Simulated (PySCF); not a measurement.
# C₅H₁₁F₂N: a tour of settings, part 2 of 3

PySCF 2.14.0. Atoms count from 0. Earlier steps stand in the parts before.

### 3 J couplings: PBE0/IGLO-II

What the job is given:

```
{"job": {"kind": "j", "xc": "PBE0", "basis": "IGLO-II", "scf": {"guess": "1e", "max_cycle": 60}}, "charge": 0, "multiplicity": 1}
C      2.598752    -0.651430    -0.672636
C      1.510242     0.087319     0.090960
N      0.200748    -0.392023    -0.321456
C     -0.904033     0.137395     0.459530
C     -1.219358     1.577170     0.056009
C     -2.126157    -0.738304     0.183839
F     -1.906277    -2.014580     0.594113
F     -3.205957    -0.309347     0.878369
H      2.442094    -0.540049    -1.741824
H      3.575608    -0.250570    -0.415882
H      2.582918    -1.711750    -0.428905
H      1.669311    -0.035550     1.177336
H      1.563408     1.154971    -0.137086
H      0.196601    -1.407363    -0.267397
H     -0.709134     0.094809     1.549136
H     -2.149845     1.898416     0.516238
H     -0.426203     2.243293     0.379853
H     -1.310288     1.638423    -1.025046
H     -2.392233    -0.771581    -0.882613
```

Method: PBE0/IGLO-II indirect spin-spin coupling, non-relativistic, gas phase.

Log:

```text
final grid: 149336 points
cycle   1  E = -19.4681127914  dE =  2.720e+02  |g| = 2.675e+01  |ddm| = 1.759e+02
cycle   2  E = -72.1118414568  dE = -5.264e+01  |g| = 3.373e+01  |ddm| = 1.766e+02
cycle   3  E = -374.9568905687  dE = -3.028e+02  |g| = 1.441e+01  |ddm| = 2.331e+01
cycle   4  E = -407.6688743958  dE = -3.271e+01  |g| = 9.480e+00  |ddm| = 2.541e+01
cycle   5  E = -382.6510188587  dE =  2.502e+01  |g| = 1.252e+01  |ddm| = 4.530e+01
cycle   6  E = -442.5379439287  dE = -5.989e+01  |g| = 4.788e+00  |ddm| = 4.151e+01
cycle   7  E = -431.4976541101  dE =  1.104e+01  |g| = 7.085e+00  |ddm| = 2.085e+01
cycle   8  E = -451.0333805890  dE = -1.954e+01  |g| = 9.991e-01  |ddm| = 1.811e+01
cycle   9  E = -450.9901167824  dE =  4.326e-02  |g| = 1.204e+00  |ddm| = 1.426e+00
cycle  10  E = -451.2225144700  dE = -2.324e-01  |g| = 1.323e-01  |ddm| = 7.479e-01
cycle  11  E = -451.2257104141  dE = -3.196e-03  |g| = 4.911e-02  |ddm| = 1.340e-01
cycle  12  E = -451.2261328102  dE = -4.224e-04  |g| = 1.446e-02  |ddm| = 3.590e-02
cycle  13  E = -451.2261686735  dE = -3.586e-05  |g| = 6.075e-03  |ddm| = 1.433e-02
cycle  14  E = -451.2261755833  dE = -6.910e-06  |g| = 1.268e-03  |ddm| = 6.211e-03
cycle  15  E = -451.2261757424  dE = -1.592e-07  |g| = 1.058e-03  |ddm| = 2.255e-03
cycle  16  E = -451.2261760049  dE = -2.625e-07  |g| = 1.513e-04  |ddm| = 8.048e-04
cycle  17  E = -451.2261760091  dE = -4.193e-09  |g| = 3.743e-05  |ddm| = 1.380e-04
cycle  18  E = -451.2261760094  dE = -2.306e-10  |g| = 1.556e-05  |ddm| = 3.392e-05
converged SCF energy = -451.2261760094

Indirect spin-spin couplings (Hz)
  i      j    bonds     total        FC       PSO       DSO        SD
  0 C    1 C    1     34.052    34.243    -0.384     0.193         -
  0 C    2 N    2     -2.676    -2.813     0.123    -0.011     0.024
  0 C    3 C    3      5.724     5.769     0.010    -0.055         -
  0 C    7 F    5      0.684     0.694     0.169    -0.199     0.020
  0 C    8 H    1    118.986   117.449     0.861     0.676         -
  0 C    9 H    1    116.526   114.889     0.998     0.640         -
  0 C   10 H    1    116.068   114.390     0.994     0.683         -
  0 C   11 H    2     -2.723    -2.648     0.094    -0.168         -
  0 C   12 H    2     -4.796    -4.746     0.117    -0.166         -
  0 C   13 H    3      2.606     2.577    -0.126     0.155         -
  0 C   14 H    4     -0.354    -0.335     0.171    -0.190         -
  1 C    2 N    1     -3.141    -2.655     0.216    -0.103    -0.598
  1 C    3 C    2     -0.450    -0.229    -0.257     0.036         -
  1 C    4 C    3     -0.304    -0.285    -0.033     0.014         -
  1 C    5 C    3      6.192     6.190     0.039    -0.036         -
  1 C    6 F    4     -0.400    -0.422     0.188    -0.131    -0.035
  1 C    7 F    4      0.854     0.939    -0.015    -0.237     0.168
  1 C    8 H    2     -6.150    -6.131     0.107    -0.125         -
  1 C    9 H    2     -2.414    -2.408     0.130    -0.136         -
  1 C   10 H    2     -5.725    -5.678     0.085    -0.131         -
  1 C   11 H    1    120.571   119.348     0.207     1.015         -
  1 C   12 H    1    125.992   124.807     0.166     1.020         -
  1 C   13 H    2     -3.194    -3.184     0.160    -0.170         -
  1 C   14 H    3      4.412     4.381    -0.147     0.179         -
  1 C   16 H    4      0.197     0.182    -0.240     0.255         -
  1 C   18 H    4     -0.253    -0.243     0.225    -0.235         -
  2 N    3 C    1     -3.494    -3.125     0.352    -0.125    -0.595
  2 N    4 C    2     -3.947    -4.038     0.091    -0.016     0.017
  2 N    5 C    2     -3.735    -3.764     0.051    -0.044     0.022
  2 N    6 F    3      2.229     1.924     0.347    -0.048     0.006
  2 N    7 F    3      0.152    -0.666     0.878     0.116    -0.176
  2 N    8 H    3     -1.472    -1.479     0.044    -0.062     0.025
  2 N    9 H    3     -7.718    -7.741    -0.127     0.161    -0.012
  2 N   10 H    3     -1.522    -1.478    -0.042    -0.027     0.025
  2 N   11 H    2      0.797     0.853    -0.136     0.049     0.031
  2 N   12 H    2     -2.096    -2.030    -0.064    -0.004     0.002
  2 N   13 H    1    -62.265   -59.408    -2.188    -0.498    -0.171
  2 N   14 H    2      0.679     0.763    -0.129     0.017     0.027
  2 N   15 H    3     -6.506    -6.565    -0.086     0.152    -0.008
  2 N   16 H    3     -0.417    -0.388    -0.032    -0.015     0.018
  2 N   17 H    3     -1.823    -1.843     0.103    -0.090     0.007
  2 N   18 H    3     -0.625    -0.608     0.043    -0.090     0.031
  3 C    4 C    1     36.174    36.500    -0.591     0.265         -
  3 C    5 C    1     46.701    47.729    -1.411     0.383         -
  3 C    6 F    2     19.187    19.434    -1.628     0.118     1.263
  3 C    7 F    2     21.121    23.601    -3.316     0.118     0.718
  3 C    8 H    4     -0.330    -0.317     0.179    -0.192         -
  3 C    9 H    4      1.227     1.239     0.241    -0.253         -
  3 C   10 H    4     -0.319    -0.293     0.138    -0.164         -
  3 C   11 H    3      3.864     3.849    -0.186     0.201         -
  3 C   12 H    3      0.328     0.367    -0.155     0.117         -
  3 C   13 H    2     -2.551    -2.539     0.032    -0.045         -
  3 C   14 H    1    125.137   123.943    -0.213     1.408         -
  3 C   15 H    2     -3.147    -3.191    -0.028     0.071         -
  3 C   16 H    2     -5.013    -4.980    -0.084     0.051         -
  3 C   17 H    2     -6.152    -6.179    -0.040     0.067         -
  3 C   18 H    2      3.606     3.689    -0.176     0.094         -
  4 C    5 C    2      0.211     0.294    -0.164     0.081         -
  4 C    6 F    3      4.658     4.801    -0.321    -0.317     0.495
  4 C    7 F    3      1.419     1.753    -0.406     0.073    -0.001
  4 C   10 H    5      0.222     0.242     0.201    -0.222         -
  4 C   11 H    4      0.509     0.517     0.070    -0.078         -
  4 C   13 H    3      7.232     7.296     0.442    -0.506         -
  4 C   14 H    2     -0.605    -0.560    -0.030    -0.015         -
  4 C   15 H    1    117.570   115.978     0.776     0.816         -
  4 C   16 H    1    119.312   117.656     0.864     0.793         -
  4 C   17 H    1    118.980   117.417     0.742     0.821         -
  4 C   18 H    3      1.433     1.428    -0.091     0.096         -
  5 C    6 F    1   -314.425  -317.285   -10.663     1.118    12.405
  5 C    7 F    1   -316.505  -317.311   -12.205     1.107    11.903
  5 C    9 H    5      0.288     0.294     0.182    -0.188         -
  5 C   11 H    4     -0.415    -0.421     0.106    -0.100         -
  5 C   12 H    4     -0.471    -0.477     0.177    -0.170         -
  5 C   13 H    3      3.546     3.497    -0.398     0.447         -
  5 C   14 H    2     -8.095    -8.062    -0.307     0.273         -
  5 C   15 H    3      2.842     2.835    -0.243     0.250         -
  5 C   16 H    3     12.605    12.594     0.296    -0.285         -
  5 C   17 H    3      2.684     2.701    -0.256     0.240         -
  5 C   18 H    1    170.168   169.887    -1.331     1.612         -
  6 F    7 F    2    246.175    65.440   105.727    -0.418    75.425
  6 F   12 H    5      1.465     1.534     1.021    -1.015    -0.074
  6 F   14 H    3      8.864     8.924     0.055     0.306    -0.421
  6 F   15 H    4     -2.196    -1.202     0.339    -1.254    -0.078
  6 F   16 H    4      4.321     4.502     1.132    -1.379     0.066
  6 F   17 H    4     -1.088    -1.088     0.990    -1.134     0.144
  6 F   18 H    2     58.916    61.868     1.201    -0.654    -3.498
  7 F    9 H    6      0.634     0.661     0.726    -0.784     0.032
  7 F   10 H    6     -0.198    -0.080     0.543    -0.668     0.007
  7 F   11 H    5     -0.205    -0.079     0.549    -0.645    -0.030
  7 F   12 H    5     -0.212    -0.110     0.699    -0.834     0.033
  7 F   13 H    4     -2.140    -0.797    -0.019    -1.252    -0.072
  7 F   14 H    3      4.557     5.064    -0.330     0.262    -0.440
  7 F   15 H    4      3.409     3.391    -1.143     1.452    -0.291
  7 F   16 H    4      0.940     0.981     1.160    -1.074    -0.127
  7 F   17 H    4      0.438    -0.266     1.371    -0.447    -0.221
  7 F   18 H    2     56.850    59.714     1.325    -0.732    -3.457
  8 H    9 H    2    -13.941   -13.868     2.617    -2.691         -
  8 H   10 H    2    -12.691   -12.650     2.494    -2.535         -
  8 H   11 H    3     11.988    12.185     2.569    -2.766         -
  8 H   12 H    3      3.666     3.792     0.256    -0.383         -
  8 H   13 H    4     -0.296    -0.232    -0.166     0.103         -
  9 H   10 H    2    -13.881   -13.832     2.597    -2.646         -
  9 H   11 H    3      1.951     2.079     0.279    -0.407         -
  9 H   12 H    3      3.290     3.406     0.210    -0.325         -
  9 H   13 H    4     -0.440    -0.339     1.416    -1.516         -
  9 H   14 H    5     -0.227    -0.171     0.683    -0.740         -
 10 H   11 H    3      4.463     4.592     0.216    -0.345         -
 10 H   12 H    3     12.549    12.750     2.569    -2.771         -
 11 H   12 H    2     -9.771    -9.732     1.735    -1.775         -
 11 H   13 H    3      1.061     1.213     0.450    -0.602         -
 11 H   14 H    4      0.414     0.232    -1.970     2.153         -
 11 H   15 H    5     -0.157    -0.079     0.795    -0.873         -
 11 H   17 H    5     -0.152    -0.039     1.024    -1.138         -
 12 H   13 H    3     12.764    12.922     3.101    -3.259         -
 12 H   14 H    4      0.214     0.297     0.036    -0.119         -
 12 H   15 H    5     -0.174    -0.144     0.762    -0.791         -
 13 H   14 H    3      0.071     0.190     0.470    -0.590         -
 13 H   15 H    4      1.470     1.610     1.824    -1.964         -
 13 H   16 H    4     -0.745    -0.606     1.911    -2.050         -
 13 H   17 H    4     -0.300    -0.182     1.366    -1.485         -
 14 H   15 H    3      1.276     1.327     0.020    -0.071         -
 14 H   16 H    3      4.864     4.911    -0.257     0.210         -
 14 H   17 H    3     10.450    10.592     2.352    -2.494         -
 14 H   18 H    3      6.418     6.624     2.352    -2.558         -
 15 H   16 H    2    -14.616   -14.632     2.259    -2.243         -
 15 H   17 H    2    -13.241   -13.245     2.233    -2.230         -
 15 H   18 H    4     -0.197    -0.125     0.090    -0.161         -
 16 H   17 H    2    -13.491   -13.491     2.247    -2.248         -
 16 H   18 H    4     -0.506    -0.429     1.382    -1.459         -
```

It took 73 s on 1 thread of Arm Neoverse V2, shared host; peak memory 1 GiB.

Despite a poor start guess, the SCF converged in 18 cycles.

In short: J(C5,F7) -316.5 Hz, J(C5,F6) -314.4 Hz, J(F6,F7) 246.2 Hz (means over like pairs).

(Part 2 of 3 ends here.)
